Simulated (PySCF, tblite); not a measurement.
# C₄H₅GeSi radical: geometry, infrared bands and EPR parameters

What infrared bands and EPR parameters should C₄H₅GeSi radical (`C#[C][GeH][C]#C[SiH3]`) show?

The runs use tblite 0.8.0 and PySCF 2.14.0, with density-fitted response routines of our own; the level of theory stands in each step. All values are computed, except where a source is named. Atoms count from 0, in the outputs and in this text.

**1. The molecule as given**

11 atoms, charge 0, multiplicity 2; geometry from: force field or distance geometry start.

Bonds of the start (Å): C0–C1 1.20, C1–Ge2 1.91, Ge2–C3 1.90, C3–C4 1.22, C4–Si5 1.82, C0–H6 1.07, Ge2–H7 1.56, Si5–H8 1.47, Si5–H9 1.46, Si5–H10 1.49.

**2. Geometry optimisation with GFN2-xTB**

Job settings and geometry (Å):

```
{"job": {"kind": "relax", "xc": "GFN2-xTB", "basis": "xTB"}, "charge": 0, "multiplicity": 2}
C     -3.600300    -0.949800    -0.311400
C     -2.847700    -0.020200    -0.448900
Ge    -1.596300     1.412600    -0.637500
C      0.144600     0.742700    -0.284100
C      1.243300     0.284100    -0.039100
Si     2.886000    -0.404500     0.314900
H     -4.289100    -1.766600    -0.214900
H     -1.876700     2.549900     0.389000
H      2.865600    -0.919300     1.687000
H      3.882700     0.634600     0.092400
H      3.193200    -1.560700    -0.573200
```

Command:

```bash
$ OMP_NUM_THREADS=1 python probes_run.py task.json out
```

One launch serves the whole session: the jobs run in the order shown.

Output:

```text
step      E/eV     max force
  0    -396.26877    1.185
  1    -396.29780    1.513
  2    -396.33712    0.618
  3    -396.35421    0.409
  4    -396.37576    0.530
  5    -396.37444    0.989
  6    -396.38121    0.194
  7    -396.38392    0.156
  8    -396.38914    0.350
  9    -396.39138    0.229
 10    -396.39253    0.089
 11    -396.39303    0.077
 12    -396.39337    0.068
 13    -396.39366    0.066
 14    -396.39407    0.084
 15    -396.39449    0.070
 16    -396.39473    0.049
 17    -396.39482    0.026
 18    -396.39486    0.025
 19    -396.39493    0.044
 20    -396.39506    0.071
 21    -396.39525    0.080
 22    -396.39541    0.053
 23    -396.39548    0.021
 24    -396.39551    0.017
 25    -396.39554    0.027
 26    -396.39558    0.026
 27    -396.39561    0.017
 28    -396.39563    0.014
 29    -396.39565    0.016
 30    -396.39567    0.014
 31    -396.39567    0.005
```

Step by step: (the energy doesn't fall at every step)

```csv
step,energy from step 0 (eV),largest force (eV/Å)
0,0.0000,1.1855
1,-0.0290,1.5126
2,-0.0684,0.6181
3,-0.0854,0.4092
4,-0.1070,0.5303
5,-0.1057,0.9890
6,-0.1124,0.1940
7,-0.1151,0.1557
8,-0.1204,0.3502
9,-0.1226,0.2293
10,-0.1238,0.0885
11,-0.1243,0.0765
12,-0.1246,0.0684
13,-0.1249,0.0663
14,-0.1253,0.0839
15,-0.1257,0.0695
16,-0.1260,0.0490
17,-0.1260,0.0258
18,-0.1261,0.0250
19,-0.1262,0.0437
20,-0.1263,0.0707
21,-0.1265,0.0800
22,-0.1266,0.0526
23,-0.1267,0.0209
24,-0.1267,0.0174
25,-0.1268,0.0270
26,-0.1268,0.0265
27,-0.1268,0.0171
28,-0.1269,0.0145
29,-0.1269,0.0163
30,-0.1269,0.0136
31,-0.1269,0.0054
```

Distances of close pairs at the start and the end, largest changes first:

```csv
bond,before (Å),after (Å),change (Å)
C4–Si5,1.816,1.851,+0.035
Si5–H10,1.490,1.465,-0.025
Ge2–C3,1.899,1.923,+0.024
C0–H6,1.073,1.054,-0.019
C1–Ge2,1.912,1.922,+0.011
Si5–H9,1.457,1.466,+0.009
Ge2–H7,1.557,1.561,+0.004
C0–C1,1.204,1.206,+0.002
```

The final coordinates are the input of the step that follows.

**3. Infrared spectrum with GFN2-xTB**

Job settings and geometry (Å):

```
{"job": {"kind": "ir", "xc": "GFN2-xTB", "basis": "xTB"}, "charge": 0, "multiplicity": 2}
C     -3.592655    -0.919948    -0.328386
C     -2.807551    -0.007970    -0.405381
Ge    -1.595955     1.445919    -0.742979
C      0.118723     0.717134    -0.268669
C      1.230105     0.270997    -0.068872
Si     2.898517    -0.428764     0.322305
H     -4.265215    -1.720085    -0.193002
H     -1.910388     2.438971     0.419895
H      2.901654    -0.891276     1.711623
H      3.884461     0.638147     0.127554
H      3.143728    -1.540454    -0.600049
```

Output:

```text
mode    cm-1     km/mol
  1     -13.0      0.02
  2      43.1      0.17
  3      99.8      2.36
  4     129.5      1.85
  5     184.4      3.24
  6     220.2      3.46
  7     236.3      0.14
  8     287.7      5.49
  9     332.2     19.23
 10     468.3     33.65
 11     526.8     43.10
 12     531.1     74.98
 13     549.9     96.07
 14     605.3    146.12
 15     658.3     40.81
 16     669.3     84.12
 17     758.2     18.14
 18     780.6    174.83
 19     783.8    169.43
 20     792.1    769.93
 21    1573.9    609.82
 22    2140.0     14.88
 23    2173.0     43.91
 24    2243.7    397.88
 25    2249.3    373.38
 26    2261.6    172.08
 27    3328.7      0.16
```

Hardware: 1 thread of AMD EPYC 7B13, shared host.

The strongest bands and the atoms that carry them (share of the mass-weighted mode):

```csv
cm⁻¹,km/mol,atoms
605,146.1,H7 82 %
781,174.8,"H10 52 %, H9 37 %"
784,169.4,"H8 57 %, H9 26 %, H10 12 %"
792,769.9,"Si5 27 %, H9 18 %, H10 17 %, H8 16 %"
1574,609.8,H7 98 %
2244,397.9,"H9 79 %, H10 15 %"
2249,373.4,"H10 66 %, H8 22 %"
2262,172.1,"H8 73 %, H10 16 %, H9 10 %"
```

**4. EPR parameters: B3LYP/def2-TZVP-core+pcH-1**

Same as in step 3 but for these lines:

```diff
@@ -1,2 +1,2 @@
-{"job": {"kind": "ir", "xc": "GFN2-xTB", "basis": "xTB"}, "charge": 0, "multiplicity": 2}
+{"job": {"kind": "epr", "basis": "pcH-1"}, "charge": 0, "multiplicity": 2}
 C     -3.592655    -0.919948    -0.328386
```

Level: UKS B3LYP, def2-TZVP-core on Ge, pcH-1 on C H Si, non-relativistic, mean-field spin-orbit, GIAO.

Output:

```text
UKS, coarse grid
  cycle   1  E = -2521.70220257  |g| = 1.38e+00
  cycle   2  E = -2521.47946079  |g| = 1.12e+00
  cycle   3  E = -2521.75377269  |g| = 4.85e-01
  cycle   4  E = -2521.82093418  |g| = 2.38e-01
  cycle   5  E = -2521.84845339  |g| = 5.59e-02
  cycle   6  E = -2521.84995936  |g| = 1.82e-02
  cycle   7  E = -2521.85014764  |g| = 6.16e-03
  cycle   8  E = -2521.85016114  |g| = 4.23e-03
  cycle   9  E = -2521.85017236  |g| = 9.93e-04
  cycle  10  E = -2521.85016931  |g| = 4.38e-04
UKS, final grid
  cycle   1  E = -2521.85021222  |g| = 3.72e-04
  cycle   2  E = -2521.85021213  |g| = 6.36e-04
  cycle   3  E = -2521.85021232  |g| = 1.58e-04
  cycle   4  E = -2521.85021234  |g| = 7.31e-05
  cycle   5  E = -2521.85021236  |g| = 5.33e-05
  cycle   6  E = -2521.85021236  |g| = 4.06e-05
  cycle   7  E = -2521.85021236  |g| = 1.73e-05
E = -2521.85021236 Eh   <S^2> = 0.7548 (exact 0.7500)
g shifts (ppm)      1          2          3
  rmc          -161       -161       -161
  gc             -1          3         -5
  oz_so        -273       4350      10432
  total        -435       4192      10266
hyperfine (MHz)  atom isotope    a_iso     a_fc   dipolar eigenvalues
    0   13C      15.07      15.28    -10.63    -10.35     20.98
    1   13C      37.99      37.79     -8.38     -2.75     11.13
    2  73Ge    -313.59    -316.57    -55.83     27.12     28.71
    3   13C      40.40      40.21     -8.87     -2.74     11.61
    4   13C      14.77      15.01    -10.37    -10.14     20.51
    5  29Si       5.49       5.50     -0.18     -0.02      0.21
    6    1H      -9.36      -9.35     -5.55     -0.99      6.55
    7    1H     171.10     171.03     -4.93     -0.37      5.29
    8    1H       9.54       9.54     -0.73     -0.49      1.22
    9    1H       3.12       3.12     -0.69     -0.58      1.27
   10    1H       4.10       4.10     -0.70     -0.55      1.25
```

Wall time 1.8 min (1 thread of AMD EPYC 7B13, shared host); peak memory 1.1 GiB.

Principal g values 2.00188, 2.00651, 2.01259; g(iso) = 2.00699, against 2.00232 for a free electron.

Hyperfine couplings; where a row names several nuclei, a(iso) is their mean (it holds for fast rotation or exchange) and the dipolar term the largest among them:

```csv
nuclei,isotope,a(iso) (MHz),"a(iso) (G, at g = 2.0023)",largest dipolar term (MHz)
Ge2,73Ge,-313.6,-111.9,-55.8
H7,1H,171.1,61.1,5.3
C3,13C,40.4,14.4,11.6
C1,13C,38.0,13.6,11.1
C0,13C,15.1,5.4,21.0
C4,13C,14.8,5.3,20.5
H6,1H,-9.4,-3.3,6.5
"H8, H9, H10",1H,5.6,2.0,1.3
Si5,29Si,5.5,2.0,0.2
```

Mulliken spin populations:

```csv
atom,value (e)
C0,0.14
C1,-0.03
Ge2,0.70
C3,-0.03
C4,0.14
Si5,-0.01
H6,-0.01
H7,0.09
H8,0.00
H9,0.00
H10,0.00
```

In first order the couplings over 0.8 MHz of 1H give 16 distinct lines over 70.4 G, if the averaged nuclei exchange fast; the same motion can average rows kept apart here too.

Orbitals, density, ELF and potential are computed afterwards from the orbital file.

ELF in a plane through or near 7 of the atoms.

Values, 10 rows by 14 columns:
```
0.00 0.00 0.00 0.00 0.00 0.00 0.00 0.00 0.00 0.00 0.00 0.00 0.00 0.00
0.00 0.00 0.00 0.00 0.00 0.00 0.00 0.00 0.09 0.15 0.01 0.00 0.00 0.00
0.00 0.00 0.00 0.00 0.00 0.00 0.02 0.02 0.79 0.92 0.16 0.00 0.00 0.00
0.00 0.00 0.71 0.96 0.02 0.29 0.53 0.41 0.22 0.51 0.07 0.00 0.00 0.00
0.00 0.04 0.99 1.00 0.41 0.78 0.88 0.49 0.20 0.71 0.67 0.35 0.02 0.00
0.00 0.00 0.28 0.30 0.80 0.94 0.74 0.61 0.08 0.60 0.78 0.68 0.15 0.00
0.00 0.00 0.03 0.56 0.60 0.13 0.25 0.08 0.05 0.68 0.27 0.93 0.21 0.00
0.00 0.00 0.01 0.30 0.41 0.02 0.00 0.00 0.01 0.24 0.56 0.99 0.46 0.00
0.00 0.00 0.00 0.00 0.01 0.00 0.00 0.00 0.00 0.00 0.01 0.07 0.00 0.00
0.00 0.00 0.00 0.00 0.00 0.00 0.00 0.00 0.00 0.00 0.00 0.00 0.00 0.00
```
The map spans 13.6 Å across and 10.0 Å up, centred on the molecule. Atoms in the plane (x, y in Å): C0 (3.6, -1.0), C1 (2.8, -0.1), C3 (-0.1, 0.7), C4 (-1.2, 0.3), Si5 (-2.9, -0.3), H6 (4.2, -1.8), H9 (-3.9, 0.8).

log10 of the density (e/Å³) in the same plane.

Ten even steps from ' ' (-4.0) to '@' (1.7):
```
                                                        
                              ..........                
                            ..::::::::::..              
                        ....::--======--::..            
          ............::::::--==++++++==--::..          
      ..::::::::::::------====++******++--::..          
    ..::----====----====++++++++**##**++==--::..        
    ..::==++++++====++++********##%%**++====--::        
    ::--==**##**++****########************++==--::      
    ::--==++********##@@####****++**####****====::..    
    ..::==++**%%@@**********++++==++##%%####++==--::    
    ..::--==++##%%****++++++======++**####%%**++--::    
      ..--==++****++======--------==++**##%%**++--::    
      ..::--==++++==----::::....::--==++****##++--::    
        ::::--====--::::....    ..::--==++++++==--..    
        ....::::::::....          ..::::--------::      
            ........                ....::::::..        
                                                        
                                                        
                                                        
```
The map spans 13.6 Å across and 10.0 Å up, centred on the molecule. Atoms in the plane (x, y in Å): C0 (3.6, -1.0), C1 (2.8, -0.1), C3 (-0.1, 0.7), C4 (-1.2, 0.3), Si5 (-2.9, -0.3), H6 (4.2, -1.8), H9 (-3.9, 0.8).

On the surface of density 0.002 e/bohr³ the electrostatic potential runs from -0.84 V near C1 to 1.52 V near H6.

The spin density lies nearest to Ge2 58 %; H7 11 %; C0, C4 about 9 % each.

**5. Results**

| quantity | value |
| --- | --- |
| strongest single infrared mode (GFN2-xTB) | 792 cm⁻¹, 770 km/mol |
| zero-point energy (GFN2-xTB) | 35.2 kcal/mol |
| g(iso) (B3LYP) | 2.00699 |
| ⟨S²⟩ | 0.755 (exact 0.75) |
| largest a(iso) (averaged by class) | 73Ge on Ge2, -313.6 MHz |
| potential on the surface of density 0.002 e/bohr³, 1st and 99th percentile | -0.84 V and 1.52 V |

In words: Over 31 steps the energy fell by 0.127 eV; of the close pairs, C4–Si5 changed most, 1.816 to 1.851 Å. The lowest mode is slightly imaginary (13i cm⁻¹), a soft motion within the noise of the Hessian, so the minimum is not strictly shown. The strongest single mode, at 792 cm⁻¹, has its largest shares on Si5, H9, H10 and H8 (the list is cut at 4 atoms). Unscaled tight-binding wavenumbers are off by several per cent, some by more. Its intensities can rank the bands wrongly. Most of the unpaired spin sits on Ge2 (0.70 e). The isotropic g lies 4.7 ppt above the free-electron value. The hyperfine terms hold no scalar relativity, which the heavier nuclei need. The conformer search found further structures of the same energy, which may be mirror or relabelled copies of this one.
